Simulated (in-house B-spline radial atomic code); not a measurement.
# Ga¹⁴⁺: excited configurations

How much energy does it take to promote electrons of Ga¹⁴⁺ to other shells? Each configuration is solved by itself and compared with the reference.

The numbers are computed with in-house B-spline radial atomic code version 1 (Dirac-Hartree-Fock, average of configuration, Fermi nucleus, basis-set limit), except any that are marked as measured or tabulated.

## Step 1: Starting point

| Quantity | Value |
| --- | --- |
| element | gallium (Z = 31) |
| charge | +14 |
| electrons | 17 |
| configuration | [Ne] 3s2 3p5 |
| Hamiltonian | Dirac-Coulomb |
| nucleus | Fermi, rms radius 3.997 fm |

The outer shells:

[Ne] 3s2 3p5
```
[Ne] core
3s [↑↓]
3p [↑↓][↑↓][↑ ]
```

The boxes only draw the lowest term's filling; these runs average over all states of the configuration.

Settings of the run:

```ini
Z = 31
electrons = 17.0
configuration = [Ne] 3s2 3p5
hamiltonian = dirac
method = hf
spin_polarised = False
nucleus = fermi
rms_radius = 3.9973
mass_number = 69
atomic_mass = 68.925573528
speed_of_light = 137.035999084
```

From the earlier run of the reference: total energy -1850.803108 hartree. Levels, eight at most:

| orbital | occupation | energy (eV) | <r> (bohr) |
| --- | --- | --- | --- |
| 1s1/2 | 2 | -10918.7 | 0.04859 |
| 2s1/2 | 2 | -1813.38 | 0.2152 |
| 2p1/2 | 2 | -1654.25 | 0.1869 |
| 2p3/2 | 4 | -1626.09 | 0.1902 |
| 3s1/2 | 2 | -570.60 | 0.5720 |
| 3p1/2 | 1.66667 | -515.55 | 0.5654 |
| 3p3/2 | 3.33333 | -510.17 | 0.5712 |

## Step 2: Run with [He] 2s2 2p5 3s2 3p5 7d1

The settings differ from step 1 so:

```diff
@@ -2,3 +2,3 @@
 electrons = 17.0
-configuration = [Ne] 3s2 3p5
+configuration = [He] 2s2 2p5 3s2 3p5 7d1
 hamiltonian = dirac
```

The program writes no log. Results of the run, from its result record (rounded, main fields):

```text
status: converged
iterations: 13
energy [hartree]: {"total": -1793.64313447, "kinetic": 1833.12540962, "nuclear": -3999.08594081, "coulomb": 424.971164684, "exact_exchange": -52.6537679637}
breit [hartree]: {"gaunt": 0.8665737, "retardation": -0.07640841, "frequency_dependence": -0.002858364}
qed [hartree]: {"self_energy": 0.632979, "uehling": -0.05939547, "wichmann_kroll": 0.000507146}
recoil [hartree]: 0.0113223
total_with_corrections [hartree]: -1792.27041458
orbitals [hartree, bohr; first row names the columns]:
  - ["name", "occ", "eps", "<r>"]
  - ["1s1/2", 2.0, -406.29683, 0.048541]
  - ["2s1/2", 2.0, -69.792137, 0.21301]
  - ["2p1/2", 1.6667, -61.680899, 0.17706]
  - ["2p3/2", 3.3333, -60.628456, 0.18025]
  - ["3s1/2", 2.0, -22.548875, 0.5571]
  - ["3p1/2", 1.6667, -23.480985, 0.5534]
  - ["3p3/2", 3.3333, -23.258374, 0.559]
  - ["7d3/2", 0.4, -2.4919494, 4.3204]
  - ["7d5/2", 0.6, -2.4900459, 4.3238]
sum_r [bohr^k]: {"-1": 129.0031, "1": 9.641349, "2": 23.76616}
energy_minus_base [hartree]: 57.1599734
energy_minus_base_with_corrections [hartree]: 57.1103539
```

It took 1.3 s on 1 thread, shared host.

energy_minus_base is the energy less that of the reference run.

## Step 3: [Ne] 3s2 3p4 4d1

The settings differ from step 2 so:

```diff
@@ -2,3 +2,3 @@
 electrons = 17.0
-configuration = [He] 2s2 2p5 3s2 3p5 7d1
+configuration = [Ne] 3s2 3p4 4d1
 hamiltonian = dirac
```

From the record:

```text
status: converged
iterations: 8
energy [hartree]: {"total": -1840.10949298, "kinetic": 1879.94732189, "nuclear": -4126.50256989, "coulomb": 463.698534652, "exact_exchange": -57.2527796364}
breit [hartree]: {"gaunt": 0.9159812, "retardation": -0.08239482, "frequency_dependence": -0.003219064}
qed [hartree]: {"self_energy": 0.6316673, "uehling": -0.05920476, "wichmann_kroll": 0.0005055446}
recoil [hartree]: 0.0114049
total_with_corrections [hartree]: -1838.69475271
orbitals [hartree, bohr; first row names the columns]:
  - ["name", "occ", "eps", "<r>"]
  - ["1s1/2", 2.0, -402.30212, 0.04858]
  - ["2s1/2", 2.0, -67.480439, 0.21488]
  - ["2p1/2", 2.0, -61.649428, 0.18663]
  - ["2p3/2", 4.0, -60.61146, 0.18996]
  - ["3s1/2", 2.0, -21.403139, 0.56757]
  - ["3p1/2", 1.3333, -19.498408, 0.55926]
  - ["3p3/2", 2.6667, -19.297194, 0.56493]
  - ["4d3/2", 0.4, -8.0969238, 1.1976]
  - ["4d5/2", 0.6, -8.086373, 1.1995]
sum_r [bohr^k]: {"-1": 133.1133, "1": 6.246008, "2": 4.211164}
energy_minus_base [hartree]: 10.6936148
energy_minus_base_with_corrections [hartree]: 10.6860158
```

Run time: 0.57 s. Hardware: 1 thread, shared host.

## Step 4: Configuration [Ne] 3s2 3p4 5d1

The settings differ from step 3 so:

```diff
@@ -2,3 +2,3 @@
 electrons = 17.0
-configuration = [Ne] 3s2 3p4 4d1
+configuration = [Ne] 3s2 3p4 5d1
 hamiltonian = dirac
```

From the record:

```text
status: converged
iterations: 8
energy [hartree]: {"total": -1837.03170859, "kinetic": 1876.87504385, "nuclear": -4114.54339256, "coulomb": 457.832976082, "exact_exchange": -57.1963359693}
breit [hartree]: {"gaunt": 0.91554, "retardation": -0.0822661, "frequency_dependence": -0.00322123}
qed [hartree]: {"self_energy": 0.6317438, "uehling": -0.05921115, "wichmann_kroll": 0.0005055993}
recoil [hartree]: 0.01140166
total_with_corrections [hartree]: -1835.61721599
orbitals [hartree, bohr; first row names the columns]:
  - ["name", "occ", "eps", "<r>"]
  - ["1s1/2", 2.0, -402.69292, 0.04858]
  - ["2s1/2", 2.0, -67.864845, 0.21483]
  - ["2p1/2", 2.0, -62.035765, 0.18657]
  - ["2p3/2", 4.0, -60.997448, 0.1899]
  - ["3s1/2", 2.0, -21.726882, 0.56653]
  - ["3p1/2", 1.3333, -19.823201, 0.55799]
  - ["3p3/2", 2.6667, -19.621037, 0.56361]
  - ["5d3/2", 0.4, -5.0138298, 2.0505]
  - ["5d5/2", 0.6, -5.0087054, 2.0528]
sum_r [bohr^k]: {"-1": 132.7275, "1": 7.091473, "2": 7.3332}
energy_minus_base [hartree]: 13.7713992
energy_minus_base_with_corrections [hartree]: 13.7635525
```

Wall time 0.75 s (1 thread, shared host).

## Step 5: Configuration [Ne] 3s2 3p4 7p1

The settings differ from step 4 so:

```diff
@@ -2,3 +2,3 @@
 electrons = 17.0
-configuration = [Ne] 3s2 3p4 5d1
+configuration = [Ne] 3s2 3p4 7p1
 hamiltonian = dirac
```

From the record:

```text
status: converged
iterations: 8
energy [hartree]: {"total": -1834.65520131, "kinetic": 1874.51049538, "nuclear": -4104.87688707, "coulomb": 452.880314104, "exact_exchange": -57.169123726}
breit [hartree]: {"gaunt": 0.9156267, "retardation": -0.08223757, "frequency_dependence": -0.003226593}
qed [hartree]: {"self_energy": 0.6317941, "uehling": -0.05921457, "wichmann_kroll": 0.0005056289}
recoil [hartree]: 0.0113951
total_with_corrections [hartree]: -1833.24055854
orbitals [hartree, bohr; first row names the columns]:
  - ["name", "occ", "eps", "<r>"]
  - ["1s1/2", 2.0, -403.01055, 0.048581]
  - ["2s1/2", 2.0, -68.185899, 0.21481]
  - ["2p1/2", 2.0, -62.357659, 0.18655]
  - ["2p3/2", 4.0, -61.319201, 0.18987]
  - ["3s1/2", 2.0, -22.012624, 0.56593]
  - ["3p1/2", 1.3333, -20.110152, 0.55722]
  - ["3p3/2", 2.6667, -19.907409, 0.56282]
  - ["7p1/2", 0.33333, -2.6400352, 4.2051]
  - ["7p3/2", 0.66667, -2.6306645, 4.2203]
sum_r [bohr^k]: {"-1": 132.4157, "1": 9.250224, "2": 22.40272}
energy_minus_base [hartree]: 16.1479065
energy_minus_base_with_corrections [hartree]: 16.14021
```

Wall time 0.54 s (1 thread, shared host).

## Step 6: [Ne] 3s1 3p5 7p1

The settings differ from step 5 so:

```diff
@@ -2,3 +2,3 @@
 electrons = 17.0
-configuration = [Ne] 3s2 3p4 7p1
+configuration = [Ne] 3s1 3p5 7p1
 hamiltonian = dirac
```

From the record:

```text
status: converged
iterations: 8
energy [hartree]: {"total": -1832.49841228, "kinetic": 1871.97459939, "nuclear": -4100.8968754, "coulomb": 452.946867733, "exact_exchange": -56.5230039975}
breit [hartree]: {"gaunt": 0.9184645, "retardation": -0.08340915, "frequency_dependence": -0.00333752}
qed [hartree]: {"self_energy": 0.6256831, "uehling": -0.05866867, "wichmann_kroll": 0.0005009945}
recoil [hartree]: 0.01129533
total_with_corrections [hartree]: -1831.08788369
orbitals [hartree, bohr; first row names the columns]:
  - ["name", "occ", "eps", "<r>"]
  - ["1s1/2", 2.0, -402.94065, 0.048587]
  - ["2s1/2", 2.0, -68.108388, 0.21525]
  - ["2p1/2", 2.0, -62.335479, 0.18657]
  - ["2p3/2", 4.0, -61.297469, 0.1899]
  - ["3s1/2", 1.0, -22.186041, 0.56497]
  - ["3p1/2", 1.6667, -19.99522, 0.55782]
  - ["3p3/2", 3.3333, -19.791064, 0.56352]
  - ["7p1/2", 0.33333, -2.6402852, 4.2047]
  - ["7p3/2", 0.66667, -2.630893, 4.22]
sum_r [bohr^k]: {"-1": 132.2873, "1": 9.248352, "2": 22.40216}
energy_minus_base [hartree]: 18.3046955
energy_minus_base_with_corrections [hartree]: 18.2928848
```

It took 0.56 s on 1 thread, shared host.

## Step 7: All configurations in order

| net move | configuration | energy above the reference (eV) | with Breit, QED, recoil (eV) | largest <r> (bohr) |
| --- | --- | --- | --- | --- |
| 3p → 4d | [Ne] 3s2 3p4 4d1 | 290.99 | 290.78 | 1.20 |
| 3p → 5d | [Ne] 3s2 3p4 5d1 | 374.74 | 374.53 | 2.05 |
| 3p → 7p | [Ne] 3s2 3p4 7p1 | 439.41 | 439.20 | 4.22 |
| 3s → 7p | [Ne] 3s1 3p5 7p1 | 498.10 | 497.77 | 4.22 |
| 2p → 7d | [He] 2s2 2p5 3s2 3p5 7d1 | 1555.40 | 1554.05 | 4.32 |

Quantum defects of the promoted electron, δ = n − ζ/√(−2ε) with ζ = 15 and ε its orbital energy in hartree:

| promotion | δ |
| --- | --- |
| 3p → 4d | 0.271 |
| 3p → 5d | 0.262 |
| 3p → 7p | 0.464 |
| 3s → 7p | 0.465 |
| 2p → 7d | 0.279 |

What this shows: At the bottom stands 3p → 4d (290.99 eV), at the top 2p → 7d (1555.40 eV). Koopmans' estimate of the ionisation threshold is 510.17 eV; 1 configuration exceeds it and could autoionise. The defect is largest for 7p (0.46) and least for 5d (0.26): low angular momentum penetrates the core, high angular momentum stays outside it. Two partly filled shells share a symmetry and can mix in the average, which may lower the energy, for: 3p → 7p; 3s → 7p; 2p → 7d. These are averages over configurations, without correlation, not spectroscopic levels.
